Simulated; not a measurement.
# TlAgI2 (database structure): how the settings move a relaxation

Question: which choices in the input matter for TlAgI2 (database structure)?

Method: reference: DFT r2SCAN, plane waves, PAW, scalar-relativistic, no spin polarisation.

## (1) The structure to begin with

Symmetry: I4/mcm, No. 140, tetragonal system. The conventional cell has a = 8.328 Å, b = 8.328 Å, c = 7.649 Å, α = 90.00°, β = 90.00°, γ = 90.00°. Around I (site symmetry m2m) lie 2 Ag at 2.87 Å and 4 Tl at 3.60 Å. Tl (site symmetry 422) is surrounded by 8 I at 3.60 Å and 2 Tl at 3.82 Å. Around Ag (site symmetry -42m) lie 4 I at 2.87 Å.

As a file:

```cif
data_structure
_symmetry_space_group_name_H-M 'I4/mcm'
_symmetry_Int_Tables_number 140
_cell_length_a 8.3279
_cell_length_b 8.3279
_cell_length_c 7.6489
_cell_angle_alpha 90.000
_cell_angle_beta 90.000
_cell_angle_gamma 90.000
_cell_volume 530.48
loop_
_atom_site_label
_atom_site_type_symbol
_atom_site_symmetry_multiplicity
_atom_site_Wyckoff_symbol
_atom_site_fract_x
_atom_site_fract_y
_atom_site_fract_z
_atom_site_occupancy
I1 I 8 h 0.18200 0.68200 0.00000 1
Tl1 Tl 4 a 0.00000 0.00000 0.25000 1
Ag1 Ag 4 b 0.50000 0.00000 0.25000 1
```

## (2) Reference

The input, input.yaml:

```yaml
crystal:
  lattice:
    - [-4.163951, 4.163951, 3.824445]
    - [4.163951, -4.163951, 3.824445]
    - [4.163951, 4.163951, -3.824445]
  atoms:
    - { symbol: I, position: [0.682, 0.182, 0.864] }
    - { symbol: I, position: [0.182, 0.318, 0.5] }
    - { symbol: I, position: [0.318, 0.818, 0.136] }
    - { symbol: I, position: [0.818, 0.682, 0.5] }
    - { symbol: Tl, position: [0.25, 0.25, 0.0] }
    - { symbol: Tl, position: [0.75, 0.75, 0.0] }
    - { symbol: Ag, position: [0.25, 0.75, 0.5] }
    - { symbol: Ag, position: [0.75, 0.25, 0.5] }
  symmetry: { tolerance: 0.0003 }
kpoints:
  mp_grid: { grid: [3, 3, 3], shift: [0, 0, 0] }
magnetization:
  spin_polarized: false
scf:
  occupations: { method: fermi_dirac }
hamiltonian:
  pseudopotentials: { kind: paw }
  xc: r2scan
basis:
  ecutwfc: 500
output:
  forces: true
  stress: true
  eigenvalues: true
relax:
  max_steps: 40
  cell: {}
```

Started as:

```
$ dft run input.yaml --threads 1 --pin off --max-ram 2560MiB --backend cpu --events-out ev --progress --plain --runs-dir out
```

## (3) Variant: mixing.algorithm anderson, mixing.beta 0.05, mixing.ndim 8, accuracy low

input.yaml, as its differences from that of step 2:

```diff
@@ -21,2 +21,3 @@
   occupations: { method: fermi_dirac }
+  mixing: { algorithm: anderson, beta: 0.05, ndim: 8 }
 hamiltonian:
@@ -33 +34,2 @@
   cell: {}
+accuracy: low
```

## (4) Changed: mixing.algorithm msr1, mixing.beta 0.1, mixing.ndim 8, xc_grid 3

input.yaml, as its differences from that of step 2:

```diff
@@ -21,2 +21,3 @@
   occupations: { method: fermi_dirac }
+  mixing: { algorithm: msr1, beta: 0.1, ndim: 8 }
 hamiltonian:
@@ -26,2 +27,3 @@
   ecutwfc: 500
+  xc_grid: 3
 output:
@@ -30,2 +32,6 @@
   eigenvalues: true
+  write_density: true
+  write_potential: true
+  elf: true
+  volumetric_format: npy
 relax:
```

## (5) Changed: mp_grid.shift [0.5, 0.5, 0.5], lower_state_search light, xc lda

input.yaml, as its differences from that of step 2:

```diff
@@ -16,3 +16,3 @@
 kpoints:
-  mp_grid: { grid: [3, 3, 3], shift: [0, 0, 0] }
+  mp_grid: { grid: [3, 3, 3], shift: [0.5, 0.5, 0.5] }
 magnetization:
@@ -21,5 +21,6 @@
   occupations: { method: fermi_dirac }
+  lower_state_search: light
 hamiltonian:
   pseudopotentials: { kind: paw }
-  xc: r2scan
+  xc: lda
 basis:
```

## (6) A further run, with the input changed

input.yaml, as its differences from that of step 2:

```diff
@@ -21,2 +21,3 @@
   occupations: { method: fermi_dirac }
+  max_iter: [1, 2]
 hamiltonian:
```

(Steps that only read results are left out.)

What does the calculation give? Wanted: for each run, ending; energy change; pressure; gap; force.

The runs gave:

| run | ending | energy change | pressure (GPa) | gap (eV) | force (eV/Å) | cycles | time |
| --- | --- | --- | --- | --- | --- | --- | --- |
| reference | converged | 0 | 0.0 | 2.33 | 0.01 | 25 | 81 s |
| 1: mixing.algorithm anderson, mixing.beta 0.05, mixing.ndim 8, accuracy low | converged | 0.0 meV/atom | 0.0 | 2.33 | 0.01 | 51 | 1.7 min |
| 2: mixing.algorithm msr1, mixing.beta 0.1, mixing.ndim 8, xc_grid 3 | converged | 0.0 meV/atom | 0.0 | 2.33 | 0.01 | 36 | 90 s |
| 3: mp_grid.shift [0.5, 0.5, 0.5], lower_state_search light, xc lda | converged | not comparable | 0.0 | 1.00 | 0.00 | 30 | 54 s |
| 4: max_iter [1, 2] | refused | - | - | - | - | - | 0.02 s |

Times don't compare one to one where runs were asked for different outputs or read a saved state (see the inputs); cycles may leave out searches for a lower state.

**Reading.** Of the converged runs whose energies compare with the reference's, none moves it noticeably. The gap of the reference lacks spin-orbit coupling, though the cell holds I and Tl. 1 of the 4 altered inputs did not end normally.

The reference has limits of its own: spin-orbit coupling, which can shrink the gap with elements this heavy, is left out.

Cost: 4 of the runs behind this (inputs of 8 atoms) took 54 s to 1.7 min of wall time each, on one thread of Arm Neoverse V2. The hosts were shared, and the program was a development build.
